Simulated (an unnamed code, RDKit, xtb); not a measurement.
**Isomers of C3H4FN3, a sample narrowed down**

Which of a sample of isomers of C3H4FN3 is the most stable in the gas at 298.15 K, and what are its properties? The sample is small against all isomers, and the most stable one of this formula need not be in it.

The funnel: GFN2-xTB relaxations, single points with a density functional, relaxations at PBE-D3(BJ)/def2-SVP, harmonic vibrations (at GFN2-xTB), and a last energy at a higher level. All values are calculated.

## (1) Candidates

Isomers were taken from a list of plausible structures; this is a sample, not all of them. That gives 5 candidates.

| label | SMILES | spin |
| --- | --- | --- |
| c105 | Cn1ncnc1F | singlet |
| c170 | Cc1[nH]nnc1F | singlet |
| c397 | Cn1ncc(F)n1 | singlet |
| c428 | FCc1nc[nH]n1 | singlet |
| c770 | Cc1n[nH]c(F)n1 | singlet |

Candidates are built by distance geometry, with a force field where one applies, in up to four conformers (letters a to d).

## (2) First filter: tight binding

All 5 starts are relaxed the same way. One of them, c170a (taken from a list of plausible isomers, embedded by distance geometry and MMFF94), in full:

The input, start.xyz:

```xyz
11
c170a
C      0.299574     1.814861     0.127810
C      0.394680     0.428831     0.408998
C      0.512094    -0.699744    -0.408739
F      0.669126    -0.639231    -1.778187
N      0.275308    -0.145792     1.642574
N      0.390144    -1.454606     1.598966
N      0.505661    -1.827159     0.331698
H      1.079086     2.394085     0.621433
H      0.415640     2.104981    -0.917681
H     -0.681761     2.270580     0.396535
H      0.130284     0.326754     2.556211
```

Started as:

```sh
$ xtb start.xyz --gfn 2 --opt
```

The log of the run:

```text
* xtb version 6.7.1
   ID    Z sym.   atoms
    1    6 C      1-3
    2    9 F      4
    3    7 N      5-7
    4    1 H      8-11

           -------------------------------------------------
          |                Calculation Setup                |
           -------------------------------------------------

          program call               : xtb start.xyz --gfn 2 --opt
          coordinate file            : start.xyz
          omp threads                :                     2

           -------------------------------------------------
          |                 G F N 2 - x T B                 |
           -------------------------------------------------

      * Hamiltonian:
        H0-scaling (s, p, d)           1.850000    2.230000    2.230000
        zeta-weighting                 0.500000
      * Dispersion:
        s8                             2.700000
        a1                             0.520000
        a2                             5.000000
        s9                             5.000000
      * Repulsion:
        kExp                           1.500000    1.000000
        rExp                           1.000000
      * Coulomb:
        alpha                          2.000000
        third order                    shell-resolved
        anisotropic                    true
        a3                             3.000000
        a5                             4.000000
        cn-shift                       1.200000
        cn-exp                         4.000000
        max-rad                        5.000000

          ...................................................
          :                      SETUP                      :
          :.................................................:
          :  # basis functions                  32          :
          :  # atomic orbitals                  32          :
          :  # shells                           18          :
          :  # electrons                        38          :
          :  max. iterations                   250          :
          :  Hamiltonian                  GFN2-xTB          :
          :  restarted?                      false          :
          :  GBSA solvation                  false          :
          :  PC potential                    false          :
          :  electronic temp.          300.0000000     K    :
          :  accuracy                    1.0000000          :
          :  -> integral cutoff          0.2500000E+02      :
          :  -> integral neglect         0.1000000E-07      :
          :  -> SCF convergence          0.1000000E-05 Eh   :
          :  -> wf. convergence          0.1000000E-03 e    :
          :  Broyden damping             0.4000000          :
          :  net charge                          0          :
          :  unpaired electrons                  0          :
          ...................................................

[... 7 lines left out ...]
   *** convergence criteria satisfied after 11 iterations ***
[... 28 lines left out ...]
         :: total energy             -21.923485877058 Eh    ::
[... 32 lines left out ...]
          :   energy convergence         0.5000000E-05 Eh   :
          :   grad. convergence          0.1000000E-02 Eh/α :
[... 26 lines left out ...]
 * total energy  :   -21.9234859 Eh     change       -0.9510615E-10 Eh
[... 16 lines left out ...]
 * total energy  :   -21.9320303 Eh     change       -0.8544416E-02 Eh
[... 16 lines left out ...]
 * total energy  :   -21.9337289 Eh     change       -0.1698645E-02 Eh
[... 18 lines left out ...]
 * total energy  :   -21.9339124 Eh     change       -0.1834936E-03 Eh
[... 17 lines left out ...]
 * total energy  :   -21.9339530 Eh     change       -0.4059152E-04 Eh
[... 17 lines left out ...]
 * total energy  :   -21.9339594 Eh     change       -0.6349001E-05 Eh
[... 16 lines left out ...]
 * total energy  :   -21.9339606 Eh     change       -0.1221969E-05 Eh
[... 4 lines left out ...]
   *** GEOMETRY OPTIMIZATION CONVERGED AFTER 7 ITERATIONS ***
[... 2 lines left out ...]
 total energy gain   :        -0.0104747 Eh       -6.5730 kcal/mol
[... 15 lines left out ...]
 final structure:
[... 38 lines left out ...]
          |                Final Singlepoint                |
[... 18 lines left out ...]
          :  -> SCF convergence          0.1000000E-05 Eh   :
          :  -> wf. convergence          0.1000000E-03 e    :
[... 10 lines left out ...]
   *** convergence criteria satisfied after 3 iterations ***
[... 28 lines left out ...]
         :: total energy             -21.933960594280 Eh    ::
[... 67 lines left out ...]
Topologies differ in total number of bonds
Writing topology from bond orders to xtbtopo.mol

molecular dipole:
                 x           y           z       tot (Debye)
 q only:       -0.193       1.413       0.929
   full:       -0.241       2.069       0.957       5.826
molecular quadrupole (traceless):
                xx          xy          yy          xz          yz          zz
 q only:       -0.296       1.673      -1.308       0.891       1.540       1.604
  q+dip:        1.927       2.523      -3.999       0.927       4.408       2.073
   full:        2.685       2.639      -4.565       1.043       4.176       1.880

           -------------------------------------------------
          |                Geometry Summary                 |
           -------------------------------------------------

      molecular mass/u    :      101.0824835
   center of mass at/Å    :        0.4368739      -0.3399255       0.2029378
  moments of inertia/u·Å² :        0.1376631E+03   0.1438627E+03   0.2783775E+03
rotational constants/cm⁻¹ :        0.1224557E+00   0.1171786E+00   0.6055673E-01

 * 11 selected distances

     #   Z          #   Z                                           value/Å
     1   6          2   6                                         1.4800551 (max)
     2   6          3   6                                         1.3844159
     3   6          4   9                                         1.3273542
     2   6          5   7                                         1.3565873
     5   7          6   7                                         1.3303900
     3   6          7   7                                         1.3397146
     6   7          7   7                                         1.2768733
     1   6          8   1                                         1.0895348
     1   6          9   1                                         1.0866405
     1   6         10   1                                         1.0898759
     5   7         11   1                                         1.0083334 (min)

 * 6 distinct bonds (by element types)

   Z      Z             #   av. dist./Å        max./Å        min./Å
   1 H    6 C           3     1.0886837     1.0898759     1.0866405
   6 C    6 C           2     1.4322355     1.4800551     1.3844159
   1 H    7 N           1     1.0083334     1.0083334     1.0083334
   6 C    7 N           2     1.3481509     1.3565873     1.3397146
   7 N    7 N           2     1.3036316     1.3303900     1.2768733
   6 C    9 F           1     1.3273542     1.3273542     1.3273542

optimized geometry written to: xtbopt.xyz

           -------------------------------------------------
          | TOTAL ENERGY              -21.933960594280 Eh   |
          | GRADIENT NORM               0.000556598681 Eh/α |
          | HOMO-LUMO GAP               3.933638579976 eV   |
           -------------------------------------------------

------------------------------------------------------------------------
------------------------------------------------------------------------
 total:
```

Hardware: 2 threads of Arm Neoverse V2, shared host.

## (3) The minima found

5 of the 5 relaxations converged. 5 distinct structures remain:

| label | start | SMILES after | spin | energy (kcal/mol) |
| --- | --- | --- | --- | --- |
| c105a | drawn | Cn1ncnc1F | singlet | 0.0 |
| c770a | drawn | Cc1n[nH]c(F)n1 | singlet | 1.0 |
| c428a | drawn | FCc1nc[nH]n1 | singlet | 8.5 |
| c397a | drawn | Cn1ncc(F)n1 | singlet | 12.8 |
| c170a | drawn | Cc1[nH]nnc1F | singlet | 19.1 |

## (4) Second filter: single points

A choice of the minima (the low ones first, few conformers of a pattern, up to a cap) and the lowest that fell apart get a single point at r2SCAN-D4/def2-SVP on the tight-binding geometry, and one at HF/STO-3G for comparison. The lowest singlets are also tried as triplets at the same geometry (label ending in t). The first, c105a:

The input, input.yaml:

```yaml
crystal:
  periodic: [false, false, false]
  atoms:
    - symbol: C
      position_ang: [0.844903, 1.694849, -0.480193]
    - symbol: C
      position_ang: [0.391067, -0.747799, 1.952212]
    - symbol: C
      position_ang: [-0.486811, -0.356683, 0.123685]
    - symbol: F
      position_ang: [-1.209675, -0.352024, -0.977214]
    - symbol: "N"
      position_ang: [0.450344, 0.585352, 0.339065]
    - symbol: N
      position_ang: [1.013593, 0.322175, 1.529137]
    - symbol: N
      position_ang: [-0.556467, -1.209929, 1.106733]
    - symbol: H
      position_ang: [1.904873, 1.612586, -0.721293]
    - symbol: H
      position_ang: [0.253929, 1.684559, -1.394170]
    - symbol: H
      position_ang: [0.677030, 2.627541, 0.059435]
    - symbol: H
      position_ang: [0.609613, -1.220103, 2.886132]
basis:
  gaussian: {orbitals: def2-SVP}
hamiltonian: {xc: r2scan, dispersion: d4}
scf: {lower_state_search: "off"}
```

Started as:

```sh
$ dft run input.yaml --threads 2 --pin off --max-ram 4350MiB --events-out events.jsonl --progress --plain --runs-dir runs
```

The log of the run:

```text
Warning: RAYON_NUM_THREADS=2 ignored (pool sized by the plan → 2); use --threads N
Functional definition: r2SCAN
  name "r2SCAN"
  parameter k0 = 0.174
  parameter k1 = 0.065
  parameter a1 = 4.9479
  exchange = r2scan_x(k0 = k0, k1 = k1, a1 = a1)
  correlation = r2scan_c
these checks for a lower state are left out or cut short: stability, starts, cluster_reference, orbital_swaps, neighbouring_geometries, increment
1370 factors; their error is unknown
mean field evaluation 1: about -10342.2268 eV, gradient 5.5e1 eV
mean field evaluation 2: about -10333.6080 eV, gradient 8.3e1 eV
mean field evaluation 4: about -10349.0589 eV, gradient 4.6e0 eV
mean field evaluation 8: about -10349.1039 eV, gradient 8.0e-2 eV
mean field evaluation 16: about -10349.0217 eV, gradient 8.0e-5 eV
mean field -10349.02170340 eV, -380.3195327809 hartree, gradient 3.7e-6 eV, S^2 0.000000; 0 other end points of the search recorded, 0 dependent functions left out
reference -10349.02171111 eV, -380.3195330644 hartree; 26, 26 occupied and 92, 92 virtual orbitals, 1370 factors
Total energy: -10349.08509564 eV, -380.3218624030 hartree
Checks for a lower state left out: stability, starts, cluster_reference, orbital_swaps, neighbouring_geometries, increment
```

It took 1.7 s on 2 threads of Arm Neoverse V2, shared host; peak memory 0.15 GiB.

Relative energies in kcal/mol, each column from its lowest structure that stays in one piece:

| label | SMILES | spin | GFN2-xTB | HF/STO-3G | r2SCAN-D4/def2-SVP |
| --- | --- | --- | --- | --- | --- |
| c770a | Cc1n[nH]c(F)n1 | singlet | 1.0 | 0.0 | 0.0 |
| c105a | Cn1ncnc1F | singlet | 0.0 | 2.8 | 5.5 |
| c428a | FCc1nc[nH]n1 | singlet | 8.5 | 10.1 | 7.3 |
| c397a | Cn1ncc(F)n1 | singlet | 12.8 | 15.3 | 19.4 |
| c170a | Cc1[nH]nnc1F | singlet | 19.1 | 15.2 | 20.2 |
| c770at | Cc1n[nH]c(F)n1 | triplet | – | – | 108.5 |
| c428at | FCc1nc[nH]n1 | triplet | – | – | 117.1 |
| c105at | Cn1ncnc1F | triplet | – | – | 117.3 |

## (5) Third filter: density-functional geometries

4 candidates are relaxed at PBE-D3(BJ)/def2-SVP (chosen among the lowest in one piece). The first, c770a:

The input, input.yaml:

```yaml
crystal:
  periodic: [false, false, false]
  atoms:
    - {symbol: C, position_ang: [0.955509, 2.156442, 0.753388]}
    - {symbol: C, position_ang: [0.481604, 0.776758, 0.508183]}
    - {symbol: C, position_ang: [-0.048613, -0.950684, -0.528716]}
    - {symbol: F, position_ang: [-0.306060, -1.881564, -1.421539]}
    - {symbol: N, position_ang: [0.101624, -0.056629, 1.448730]}
    - {symbol: "N", position_ang: [-0.243064, -1.176957, 0.785282]}
    - {symbol: N, position_ang: [0.399788, 0.248233, -0.745687]}
    - {symbol: H, position_ang: [1.833170, 2.140069, 1.395712]}
    - {symbol: H, position_ang: [1.202832, 2.619555, -0.196450]}
    - {symbol: H, position_ang: [0.180842, 2.732522, 1.254487]}
    - {symbol: H, position_ang: [-0.577274, -1.995664, 1.268496]}
basis:
  gaussian:
    orbitals: def2-SVP
magnetization:
  spin_polarized: false
hamiltonian:
  xc: pbe
  dispersion: d3bj
scf:
  lower_state_search: off
relax:
  f_tol: 0.006
```

Started as:

```sh
$ dft run input.yaml --threads 2 --pin off --max-ram 4350MiB --events-out events.jsonl --progress --plain --runs-dir runs
```

The log of the run:

```text
Warning: RAYON_NUM_THREADS=2 ignored (pool sized by the plan → 2); use --threads N
The last accepted step is kept in runs//last_step.txt (removed where the run ends without a failure and the disk answers)
Functional definition: PBE
  name "PBE"
  parameter kappa = 0.804
  parameter beta = 0.06672455060314922
  exchange = pbe_x(kappa = kappa, mu = beta*pi^2/3)
  correlation = pbe_c(beta = beta)
these checks for a lower state are left out or cut short: stability, starts, cluster_reference, orbital_swaps, neighbouring_geometries, increment
1370 factors; their error is unknown
mean field evaluation 1: about -10333.1161 eV, gradient 6.7e1 eV
mean field evaluation 2: about -10314.4938 eV, gradient 1.1e2 eV
mean field evaluation 4: about -10343.3099 eV, gradient 7.4e0 eV
mean field evaluation 8: about -10343.4189 eV, gradient 1.3e-1 eV
mean field evaluation 16: about -10343.3220 eV, gradient 7.4e-4 eV
mean field -10343.32204302 eV, -380.1100741253 hartree, gradient 5.5e-6 eV, S^2 0.000000; 0 other end points of the search recorded, 0 dependent functions left out
the calculation of the forces begins
reference -10343.32207254 eV, -380.1100752104 hartree; 26, 26 occupied and 92, 92 virtual orbitals, 1370 factors
relax step   1: F+E_penalty+E_count = -10343.55358210 eV  Δ(F+E_penalty+E_count) = +0.000e0 eV  max|allowed force component| = 1.960e0 eV/Å  Δτ_max = 0.0000 Å  (22 SCF iters, accepted)
these checks for a lower state are left out or cut short: stability, starts, cluster_reference, orbital_swaps, neighbouring_geometries, increment
1370 factors; their error is unknown
mean field evaluation 32: about -10343.3951 eV, gradient 1.9e-6 eV
mean field -10343.39507050 eV, -380.1127578358 hartree, gradient 1.9e-6 eV, S^2 0.000000; 0 other end points of the search recorded, 0 dependent functions left out
the calculation of the forces begins
reference -10343.39510021 eV, -380.1127589275 hartree; 26, 26 occupied and 92, 92 virtual orbitals, 1370 factors
relax step   2: F+E_penalty+E_count = -10343.62649377 eV  Δ(F+E_penalty+E_count) = -7.291e-2 eV  max|allowed force component| = 7.265e-1 eV/Å  Δτ_max = 0.0249 Å  (23 SCF iters, accepted)
these checks for a lower state are left out or cut short: stability, starts, cluster_reference, orbital_swaps, neighbouring_geometries, increment
1370 factors; their error is unknown
mean field -10343.40495459 eV, -380.1131210695 hartree, gradient 2.0e-6 eV, S^2 0.000000; 0 other end points of the search recorded, 0 dependent functions left out
the calculation of the forces begins
reference -10343.40498437 eV, -380.1131221639 hartree; 26, 26 occupied and 92, 92 virtual orbitals, 1370 factors
relax step   3: F+E_penalty+E_count = -10343.63631671 eV  Δ(F+E_penalty+E_count) = -9.823e-3 eV  max|allowed force component| = 6.932e-2 eV/Å  Δτ_max = 0.0127 Å  (23 SCF iters, accepted)
[... 5 lines left out ...]
relax step   4: F+E_penalty+E_count = -10343.63651977 eV  Δ(F+E_penalty+E_count) = -2.031e-4 eV  max|allowed force component| = 3.021e-2 eV/Å  Δτ_max = 0.0017 Å  (24 SCF iters, accepted)
these checks for a lower state are left out or cut short: stability, starts, cluster_reference, orbital_swaps, neighbouring_geometries, increment
1370 factors; their error is unknown
mean field -10343.40524866 eV, -380.1131318762 hartree, gradient 2.0e-6 eV, S^2 0.000000; 0 other end points of the search recorded, 0 dependent functions left out
the calculation of the forces begins
reference -10343.40527843 eV, -380.1131329705 hartree; 26, 26 occupied and 92, 92 virtual orbitals, 1370 factors
relax step   5: F+E_penalty+E_count = -10343.63657857 eV  Δ(F+E_penalty+E_count) = -5.880e-5 eV  max|allowed force component| = 4.033e-3 eV/Å  Δτ_max = 0.0016 Å  (24 SCF iters, accepted)
Total energy: -10343.63660835 eV, -380.1216341881 hartree
Atom 0 at     0.957229     2.162530     0.758285 Å, force     0.000605     0.001909    -0.002343 eV/Å
Atom 1 at     0.480366     0.770278     0.495497 Å, force    -0.000286    -0.000460    -0.000499 eV/Å
Atom 2 at    -0.054379    -0.969024    -0.537840 Å, force     0.001107     0.001982    -0.003255 eV/Å
Atom 3 at    -0.313795    -1.907234    -1.432004 Å, force     0.000543     0.002123     0.001726 eV/Å
Atom 4 at     0.098646    -0.058797     1.474520 Å, force    -0.000501    -0.001839     0.002879 eV/Å
Atom 5 at    -0.244700    -1.181441     0.787218 Å, force    -0.001003    -0.001399     0.002884 eV/Å
Atom 6 at     0.398665     0.237589    -0.773937 Å, force    -0.001146    -0.004033     0.000510 eV/Å
Atom 7 at     1.852817     2.161310     1.411203 Å, force     0.000498    -0.000452    -0.000527 eV/Å
Atom 8 at     1.213381     2.650456    -0.198879 Å, force    -0.000124     0.000199     0.001664 eV/Å
Atom 9 at     0.177411     2.761923     1.269129 Å, force    -0.000500     0.000034    -0.000441 eV/Å
Atom 10 at    -0.585284    -2.015508     1.268695 Å, force     0.000807     0.001937    -0.002597 eV/Å
Dipole moment:    -0.121921    -0.281727     0.243414 e Å
Checks for a lower state left out: stability, starts, cluster_reference, orbital_swaps, neighbouring_geometries, increment
```

Run time: 6.9 s. Hardware: 2 threads of Arm Neoverse V2, shared host; peak memory 0.14 GiB.

Energy change by step (eV): 0.0000, -0.0729, -0.0827, -0.0829, -0.0830.

After the run. Bond lengths: C1–C2 1.495 Å, C3–F4 1.322 Å, C2–N5 1.338 Å, C3–N6 1.355 Å, N5–N6 1.360 Å, C2–N7 1.379 Å, C3–N7 1.310 Å, C1–H8 1.108 Å, C1–H9 1.104 Å, C1–H10 1.108 Å, N6–H11 1.022 Å. Some angles: C1–C2–N5 122.6°, C1–C2–N7 122.7°, N5–C2–N7 114.7°, F4–C3–N6 121.5°, F4–C3–N7 126.8°, N6–C3–N7 111.7°, C2–N5–N6 102.3°, C3–N6–N5 109.2°, C2–N7–C3 102.1°, C2–C1–H8 111.1°.

(Continued in part 2 of 2.)
